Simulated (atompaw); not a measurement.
# Br: variants of one PAW (atompaw) potential

Aim: generate and test one potential in full, then change one design choice at a time and see what happens to hardness, ghosts and scattering.

Method: atompaw 4.2.0.5, PBE, scalar-relativistic.

3 further runs of the same task are left out: 3 set aside as unsound or not needed.

## 1. Starting point

The settings as typed:

* element: bromine (Br, Z = 35)
* type: PAW
* frozen core: [Ar]
* valence charge: 17
* reference configuration: 3d10 4s1 4p6
* partial waves: 4s (bound): rc 1.50 bohr; 4s channel at -0.9 Ry: rc 1.50 bohr; 4p (bound): rc 1.50 bohr; 4p channel at 0.85 Ry: rc 1.45 bohr; 3d (bound): rc 0.85 bohr; 3d channel at -3.7 Ry: rc 0.85 bohr
* local potential: ultrasoft scheme with l = 3 at -0.5 Ry, radius 1.05 bohr
* core correction: smooth core density matched at 1.50 bohr
* augmentation charge: sinc compensation charge, radius 1.35 bohr; PAW radius 1.50 bohr; waves and projectors: custom rrkj vanderbiltortho

The outer shells as boxes (Hund's rule for the drawing; the calculation is spin-unpolarised):

```
[Ar] core
3d [↑↓][↑↓][↑↓][↑↓][↑↓]
4s [↑ ]
4p [↑↓][↑↓][↑↓]
```

The nodes and maxima of the atom's own shells, from an earlier all-electron run, set the scale for the radii.

All-electron outer shells of the reference configuration (PBE, scalar-relativistic, ld1.x):

| shell | level (eV) | outermost node (bohr) | outermost maximum (bohr) |
| --- | --- | --- | --- |
| 3s | -239.66 | 0.23 | 0.48 |
| 3p | -175.07 | 0.21 | 0.48 |
| 3d | -68.27 | – | 0.43 |
| 4s | -20.93 | 0.67 | 1.41 |
| 4p | -8.46 | 0.70 | 1.66 |

## 2. Generation of the first potential

File Br.input:

```
Br 35
GGA-PBE scalarrelativistic loggrid 1500 logderivrange -7 5 301
4 4 3 0 0 0
4 0 1
0 0 0
c
c
c
v
c
c
v
v
2
1.50 1.35 1.05 1.50
y
-0.9
n
y
0.85
n
y
-3.7
n
custom rrkj vanderbiltortho sinc
3 -0.5 ultrasoft
1.50
1.50
1.50
1.45
0.85
0.85
PWSCFOUT
UPFDX 0.0125d0 UPFXMIN -7.d0 UPFZMESH 35.d0
END
```

On the command line:

```bash
$ atompaw < Br.input > Br.log
```

What the program wrote to the file Br (summary file):

```text
 Completed calculations for Br (AE)

 Exchange-correlation type: GGA, Perdew-Burke-Ernzerhof

 Radial integration grid is logarithmic 
 r0 =   2.4221331E-04 h =   8.4774659E-03   n =      1500 rmax =   8.0000000E+01

 Scalar relativistic calculation

 AEatom converged in  35 iterations
   nz     =  35.00
   delta  =       2.937594911108E-15

 All Electron Orbital energies:         
  n  l      occupancy      energy
  1  0      2.0000000E+00 -9.7898249E+02
  2  0      2.0000000E+00 -1.2749594E+02
  3  0      2.0000000E+00 -1.7614703E+01
  4  0      1.0000000E+00 -1.5379944E+00
  2  1      6.0000000E+00 -1.1246176E+02
  3  1      6.0000000E+00 -1.2867303E+01
  4  1      6.0000000E+00 -6.2168477E-01
  3  2      1.0000000E+01 -5.0173731E+00

 Total energy
   Total                    :    -5211.91624113150101

 ---
 Completed calculations for Br (SC)

 Exchange-correlation type: GGA, Perdew-Burke-Ernzerhof

 Radial integration grid is logarithmic 
 r0 =   2.4221331E-04 h =   8.4774659E-03   n =      1500 rmax =   8.0000000E+01

 Scalar relativistic calculation

 SCatom converged in   3 iterations
   nz     =  35.00
   delta  =       6.072525155953E-17

 Valence Electron Orbital energies:         
  n  l      occupancy      energy
   4  0      1.0000000E+00 -1.5379944E+00
   4  1      6.0000000E+00 -6.2168477E-01
   3  2      1.0000000E+01 -5.0173731E+00

 Total energy
   Total                    :    -5211.91624114391107
   Valence                  :     -449.83447006474864

 PAW parameters: 
       lmax =            2
         rc =    1.5007076379299709     
        irc =         1031
   rc_shape =    1.3555264202170381     
    rc_vloc =    1.0510757422714900     
    rc_core =    1.5007076379299709     
   Vloc: Non norm-conserving form with l= 3;e=  -5.0000E-01
   Projector type: RRKJ pseudization + Vanderbilt ortho.
   Sinc^2 compensation charge shape zeroed at   1.3555E+00

 Number of basis functions     6
 No.   n  nodes  l      Energy         Cp coeff         Occ
  1    4    3    0   -0.1537994E+01  0.6206095E+03  0.1000000E+01
  2  999    4    0   -0.9000000E+00  0.3521121E+03  0.0000000E+00
  3    4    2    1   -0.6216848E+00  0.1775946E+03  0.6000000E+01
  4  999    3    1    0.8500000E+00  0.6065663E+02  0.0000000E+00
  5    3    0    2   -0.5017373E+01  0.1294164E+03  0.1000000E+02
  6  999    1    2   -0.3700000E+01  0.1321816E+03  0.0000000E+00

 Eigenvalues of overlap operator (in the basis of projectors):
    1        4.01899231E-01
    2        1.01231063E+00
    3        2.17553885E+00
    4        2.72971299E+03
    5        2.84454749E+03
    6        5.64094812E+03

 Orbital leakage outside PAW augmentation regions
   orb  is_core?  %out_of_sphere
   1 0    T           0.00
   2 0    T           0.00
   3 0    T           0.07
   4 0    F          56.39
   2 1    T           0.00
   3 1    T           0.17
   4 1    F          74.21
   3 2    F           1.06

 Summary of PAW energies
   Total valence energy     :   -449.83448819004343
   Smooth energy            :    134.36193160714694
   One center               :   -584.19641979719040
   Smooth kinetic           :    158.01177028575603
   Vloc energy              :    -39.42852192554840
   Smooth exch-corr         :    -18.94529877885732
   One-center xc            :   -165.11839740244380
```

Run time: 7.2 s. Hardware: 1 thread, shared host.

All-electron and pseudo partial waves u(r) = r·R(r), from the program's wave files:

```
r (bohr)   3d AE   3d PS    4p AE   4p PS
   0.058  0.0731  0.0045   0.1623  0.0025
   0.115  0.3195  0.0339   0.2019  0.0099
   0.173  0.6346  0.1076   0.0806  0.0223
   0.231  0.9145  0.2320  -0.0877  0.0394
   0.288  1.1150  0.3963  -0.2269  0.0605
   0.346  1.2386  0.5867  -0.3141  0.0861
   0.404  1.2918  0.7741  -0.3442  0.1154
   0.462  1.2910  0.9312  -0.3266  0.1480
   0.519  1.2532  1.0361  -0.2752  0.1828
   0.577  1.1903  1.0831  -0.1998  0.2205
   0.635  1.1129  1.0731  -0.1107  0.2600
   0.692  1.0297  1.0206  -0.0171  0.3001
   0.750  0.9429  0.9427   0.0790  0.3417
   0.808  0.8571  0.8573   0.1723  0.3836
   0.865  0.7761  0.7761   0.2587  0.4245
   0.923  0.6982  0.6982   0.3399  0.4653
   0.981  0.6258  0.6258   0.4134  0.5050
   1.038  0.5604  0.5604   0.4777  0.5425
   1.096  0.4995  0.4995   0.5353  0.5786
   1.154  0.4443  0.4443   0.5852  0.6123
   1.212  0.3947  0.3947   0.6275  0.6431
   1.269  0.3508  0.3508   0.6625  0.6705
   1.327  0.3107  0.3107   0.6915  0.6949
   1.385  0.2750  0.2750   0.7146  0.7156
   1.442  0.2436  0.2436   0.7319  0.7321
   1.500  0.2152  0.2152   0.7446  0.7446
```

## 3. Logarithmic derivatives

Taken from the files of the generation run. The phase is arctan(r·u′/u) with u = r·R, unwrapped, with energies in Ry. A pole is an energy at which the radial function vanishes at the test radius. The pseudo phase is shifted by a multiple of π to meet the all-electron one at the reference energy. Levels narrower than the energy grid can be missing from the poles. The last column is the largest difference on the grid between −1 and +1 Ry.

```tsv
channel	radius (bohr)	reference (Ry)	poles AE	poles PS	window around the reference with phases within 0.05 rad (Ry)	largest difference near zero (rad)
s	1.50	-1.54	4.95	-4.21, 4.94	above -4.2	0.000
p	1.50	-0.62	none	none	the whole range	0.000
d	1.50	-5.02	-4.81	-4.81	the whole range	0.002
```

Phases (rad) along the scan:

```
E (Ry)    d AE    d PS    s AE    s PS
 -7.00   1.280   1.280   1.225   4.365
 -6.52   1.252   1.252   1.202   4.342
 -6.04   1.202   1.202   1.175   4.315
 -5.56   1.047   1.047   1.141   4.281
 -5.08  -1.031  -1.031   1.100   4.239
 -4.60  -1.672  -1.672   1.047   4.185
 -4.12  -1.763  -1.763   0.977   0.983
 -3.64  -1.807  -1.807   0.882   0.883
 -3.16  -1.839  -1.839   0.747   0.747
 -2.68  -1.866  -1.866   0.550   0.550
 -2.20  -1.893  -1.893   0.264   0.264
 -1.72  -1.922  -1.922  -0.108  -0.108
 -1.24  -1.954  -1.954  -0.488  -0.488
 -0.76  -1.992  -1.992  -0.790  -0.790
 -0.28  -2.038  -2.038  -1.000  -1.000
  0.20  -2.095  -2.095  -1.143  -1.143
  0.68  -2.170  -2.168  -1.244  -1.244
  1.16  -2.269  -2.267  -1.318  -1.318
  1.64  -2.408  -2.404  -1.375  -1.375
  2.12  -2.607  -2.598  -1.419  -1.419
  2.60  -2.886  -2.872  -1.456  -1.456
  3.08  -3.240  -3.219  -1.486  -1.486
  3.56  -3.599  -3.575  -1.512  -1.512
  4.04  -3.890  -3.868  -1.534  -1.534
  4.52  -4.098  -4.079  -1.554  -1.555
  5.00  -4.243  -4.227  -1.573  -1.573
```

## 4. Plane-wave convergence, by spherical Bessel functions

This step uses the generator's waves and projectors in a separate script. Basis: spherical Bessel functions vanishing at 20 bohr, q² up to the cutoff; potential fixed at the reference.

All-electron valence levels (Ry): 4s -1.5380, 4p -0.6217, 3d -5.0174. The lowest levels of each channel (Ry) by cutoff; the last column sums, over occupied levels, occupation times the distance from the level at 400 Ry. A positive value at high cutoff is not a bound level.

```
cutoff (Ry)     s #1     s #2     p #1     d #1    f #1  Σ f·Δε (mRy)
          8  -1.5227  -0.0347  -0.6108   0.0694  0.1178       50947.2
         25  -1.5378  -0.0358  -0.6216  -0.0909  0.1178       49265.0
         50  -3.0438  -1.5380  -0.6217  -2.5297  0.1178       24876.0
        100  -4.2163  -1.5381  -0.6218  -4.8435  0.1178        1737.7
        180  -4.2397  -1.5381  -0.6218  -5.0145  0.1178          27.6
        230  -4.2397  -1.5381  -0.6218  -5.0165  0.1178           6.8
        400  -4.2397  -1.5381  -0.6218  -5.0172  0.1178           0.0
```

The sum stays within 10 mRy from 230 Ry and within 1 mRy only somewhere over 300 Ry. The sum leaves out empty levels, which can need more. Ghost test: ghost state, bound below the all-electron valence or empty levels of the same l: s at -57.7 eV.

## 5. Variant: all radii scaled by 0.90 (s 1.36, p 1.36, d 0.76 bohr); local potential ultrasoft scheme …

In full, the change is: all radii scaled by 0.90 (s 1.36, p 1.36, d 0.76 bohr); local potential ultrasoft scheme with l = 3 at -0.5 Ry, radius 0.96 bohr; augmentation sinc compensation charge, radius 1.22 bohr; PAW radius 1.36 bohr; waves and projectors: custom rrkj vanderbiltortho; core correction smooth core density matched at 1.36 bohr.

Edit Br.input of step 2 so:

```diff
@@ -14,3 +14,3 @@
 2
-1.50 1.35 1.05 1.50
+1.36 1.22 0.96 1.36
 y
@@ -26,8 +26,8 @@
 3 -0.5 ultrasoft
-1.50
-1.50
-1.50
-1.45
-0.85
-0.85
+1.36
+1.36
+1.36
+1.32
+0.76
+0.76
 PWSCFOUT
```

On the command line:

```bash
$ atompaw < Br.input > Br.log
```

The output, the file Br (summary file):

```text
 Completed calculations for Br (AE)

 Exchange-correlation type: GGA, Perdew-Burke-Ernzerhof

 Radial integration grid is logarithmic 
 r0 =   2.4221331E-04 h =   8.4774659E-03   n =      1500 rmax =   8.0000000E+01

 Scalar relativistic calculation

 AEatom converged in  35 iterations
   nz     =  35.00
   delta  =       2.937594911108E-15

[... all-electron levels as in step 2 ...]

 Total energy
   Total                    :    -5211.91624113150101

 ---
 Completed calculations for Br (SC)

 Exchange-correlation type: GGA, Perdew-Burke-Ernzerhof

 Radial integration grid is logarithmic 
 r0 =   2.4221331E-04 h =   8.4774659E-03   n =      1500 rmax =   8.0000000E+01

 Scalar relativistic calculation

 SCatom converged in   3 iterations
   nz     =  35.00
   delta  =       6.072525155953E-17

 Valence Electron Orbital energies:         
  n  l      occupancy      energy
   4  0      1.0000000E+00 -1.5379944E+00
   4  1      6.0000000E+00 -6.2168477E-01
   3  2      1.0000000E+01 -5.0173731E+00

 Total energy
   Total                    :    -5211.91624114391107
   Valence                  :     -449.83447006474864

 PAW parameters: 
       lmax =            2
         rc =    1.3670687583775507     
        irc =         1020
   rc_shape =    1.2243880340878313     
    rc_vloc =   0.96562386813572687     
    rc_core =    1.3670687583775507     
   Vloc: Non norm-conserving form with l= 3;e=  -5.0000E-01
   Projector type: RRKJ pseudization + Vanderbilt ortho.
   Sinc^2 compensation charge shape zeroed at   1.2244E+00

 Number of basis functions     6
 No.   n  nodes  l      Energy         Cp coeff         Occ
  1    4    3    0   -0.1537994E+01  0.9721827E+03  0.1000000E+01
  2  999    4    0   -0.9000000E+00  0.6080363E+03  0.0000000E+00
  3    4    2    1   -0.6216848E+00  0.3404466E+03  0.6000000E+01
  4  999    3    1    0.8500000E+00  0.1290828E+03  0.0000000E+00
  5    3    0    2   -0.5017373E+01  0.1200418E+03  0.1000000E+02
  6  999    1    2   -0.3700000E+01  0.5111411E+02  0.0000000E+00

 Eigenvalues of overlap operator (in the basis of projectors):
    1        8.37389922E-01
    2        1.16068029E+00
    3        1.73884520E+00
    4        1.03030713E+03
    5        1.36222856E+04
    6        3.64995766E+04

 Orbital leakage outside PAW augmentation regions
   orb  is_core?  %out_of_sphere
   1 0    T          -0.00
   2 0    T           0.00
   3 0    T           0.19
   4 0    F          66.59
   2 1    T           0.00
   3 1    T           0.42
   4 1    F          81.30
   3 2    F           1.89

 Summary of PAW energies
   Total valence energy     :   -449.83445802933795
   Smooth energy            :    177.91452661509163
   One center               :   -627.74898464442958
   Smooth kinetic           :    200.68193778694061
   Vloc energy              :    -48.16571076177019
   Smooth exch-corr         :    -22.13680040878689
   One-center xc            :   -161.92689577251426
```

Run time: 7.4 s. Hardware: 1 thread, shared host.

With this change the loose cutoff goes from 230 Ry to 300 Ry and a bound ghost remains (s).

## 6. Variant: reference 3d10 4s2 4p4.5

Edit Br.input of step 5 so:

```diff
@@ -3,3 +3,3 @@
 4 4 3 0 0 0
-4 0 1
+4 1 4.5
 0 0 0
@@ -14,3 +14,3 @@
 2
-1.36 1.22 0.96 1.36
+1.50 1.35 1.05 1.50
 y
@@ -26,8 +26,8 @@
 3 -0.5 ultrasoft
-1.36
-1.36
-1.36
-1.32
-0.76
-0.76
+1.50
+1.50
+1.50
+1.45
+0.85
+0.85
 PWSCFOUT
```

On the command line:

```bash
$ atompaw < Br.input > Br.log
```

Output in the file Br (summary file):

```text
 Completed calculations for Br (AE)

 Exchange-correlation type: GGA, Perdew-Burke-Ernzerhof

 Radial integration grid is logarithmic 
 r0 =   2.4221331E-04 h =   8.4774659E-03   n =      1500 rmax =   8.0000000E+01

 Scalar relativistic calculation

 AEatom converged in  31 iterations
   nz     =  35.00
   delta  =       4.689548560080E-16

 All Electron Orbital energies:         
  n  l      occupancy      energy
  1  0      2.0000000E+00 -9.7926387E+02
  2  0      2.0000000E+00 -1.2777735E+02
  3  0      2.0000000E+00 -1.7893133E+01
  4  0      2.0000000E+00 -1.8444083E+00
  2  1      6.0000000E+00 -1.1274409E+02
  3  1      6.0000000E+00 -1.3146309E+01
  4  1      4.5000000E+00 -9.1887657E-01
  3  2      1.0000000E+01 -5.2981373E+00

 Total energy
   Total                    :    -5212.45252341771084

 ---
 Completed calculations for Br (SC)

 Exchange-correlation type: GGA, Perdew-Burke-Ernzerhof

 Radial integration grid is logarithmic 
 r0 =   2.4221331E-04 h =   8.4774659E-03   n =      1500 rmax =   8.0000000E+01

 Scalar relativistic calculation

 SCatom converged in   3 iterations
   nz     =  35.00
   delta  =       4.986561097222E-18

 Valence Electron Orbital energies:         
  n  l      occupancy      energy
   4  0      2.0000000E+00 -1.8444083E+00
   4  1      4.5000000E+00 -9.1887657E-01
   3  2      1.0000000E+01 -5.2981373E+00

 Total energy
   Total                    :    -5212.45252342083586
   Valence                  :     -450.38752992597483

 PAW parameters: 
       lmax =            2
         rc =    1.5007076379299709     
        irc =         1031
   rc_shape =    1.3555264202170381     
    rc_vloc =    1.0510757422714900     
    rc_core =    1.5007076379299709     
   Vloc: Non norm-conserving form with l= 3;e=  -5.0000E-01
   Projector type: RRKJ pseudization + Vanderbilt ortho.
   Sinc^2 compensation charge shape zeroed at   1.3555E+00

 Number of basis functions     6
 No.   n  nodes  l      Energy         Cp coeff         Occ
  1    4    3    0   -0.1844408E+01  0.2868146E+03  0.2000000E+01
  2  999    4    0   -0.9000000E+00  0.1417806E+03  0.0000000E+00
  3    4    2    1   -0.9188766E+00  0.1248016E+03  0.4500000E+01
  4  999    3    1    0.8500000E+00  0.3859280E+02  0.0000000E+00
  5    3    0    2   -0.5298137E+01  0.1037710E+03  0.1000000E+02
  6  999    1    2   -0.3700000E+01  0.1525000E+03  0.0000000E+00

 Eigenvalues of overlap operator (in the basis of projectors):
    1        3.74020238E-01
    2        9.19740767E-01
    3        2.41489850E+00
    4        1.24877849E+03
    5        1.49317304E+03
    6        1.00425292E+04

 Orbital leakage outside PAW augmentation regions
   orb  is_core?  %out_of_sphere
   1 0    T           0.00
   2 0    T           0.00
   3 0    T           0.07
   4 0    F          56.16
   2 1    T           0.00
   3 1    T           0.17
   4 1    F          73.40
   3 2    F           1.07

 Summary of PAW energies
   Total valence energy     :   -450.38756389490317
   Smooth energy            :    132.12096982436236
   One center               :   -582.50853371926553
   Smooth kinetic           :    156.87688784209217
   Vloc energy              :    -40.29543306517760
   Smooth exch-corr         :    -18.99746082099179
   One-center xc            :   -164.86624918603616
```

Run time: 4.5 s. Hardware: 1 thread, shared host.

With this change the loose cutoff stays at 230 Ry and a bound ghost remains (s).

## 7. All runs side by side

Cutoffs, loose and tight: the cutoffs (Ry, on a coarse ladder) from which the occupation-weighted sum of valence levels, in a spherical-Bessel basis at the reference potential, stays within 10 and 1 mRy of its value at 400 Ry; empty and scattering waves don't count. The number of plane waves in a given cell goes as the cutoff to the power 3/2; it is given for the loose cutoff, relative to the first potential. The phase difference is the largest within 1 Ry of zero, over the channels with partial waves. A dash means not determined. The table holds 2 more runs of the series, not printed above.

| change | outcome | cutoff, loose | cutoff, tight | plane waves, relative | bound ghosts | phase difference near zero (rad) | lowest overlap eigenvalue (Bessel basis) |
| --- | --- | --- | --- | --- | --- | --- | --- |
| first potential | generated | 230 Ry | over 300 Ry | 1.00 | s | 0.002 | 0.328 |
| all radii scaled by 0.90 (s 1.36, p 1.36, d 0.76 bohr); local potential ultrasoft scheme with l = 3 at -0.5 Ry, radius 0.96 bohr; augmentation sinc compensation charge, radius 1.22 bohr; PAW radius 1.36 bohr; waves and projectors: custom rrkj vanderbiltortho; core correction smooth core density matched at 1.36 bohr | generated | 300 Ry | over 300 Ry | 1.49 | s | 0.000 | 0.421 |
| reference 3d10 4s2 4p4.5 | generated | 230 Ry | over 300 Ry | 1.00 | s | 0.002 | 0.330 |
| waves 4p channel at -0.51 Ry: rc 1.45 bohr | failed: atompaw: The overlap operator has at least one negative eigenvalue! | – | – | – | – | – | – |
| local potential troulliermartins scheme with l = 3 at -0.5 Ry, radius 1.05 bohr | generated | 230 Ry | over 300 Ry | 1.00 | s | 0.000 | 0.257 |

**Reading.** 3 of the potentials share the lowest cutoff, 230 Ry; the highest cutoff read, 300 Ry, costs 1.5 times the plane waves. 4 of the 4 potentials written have a bound ghost. 1 of the changes stops the generator.

The first potential by itself. It has a bound ghost (s), a state that the atom doesn't have, and that rules the file out. By its cutoff, 230 Ry for the looser tolerance, it is very hard. The tighter tolerance needs over 300 Ry, and converged work needs a cutoff nearer that. The slowest occupied level is 3d: taken alone it needs 230 Ry to come within 1 mRy, against 18 Ry for 4s. Near zero energy the phases of the channels with partial waves agree within 0.002 rad.
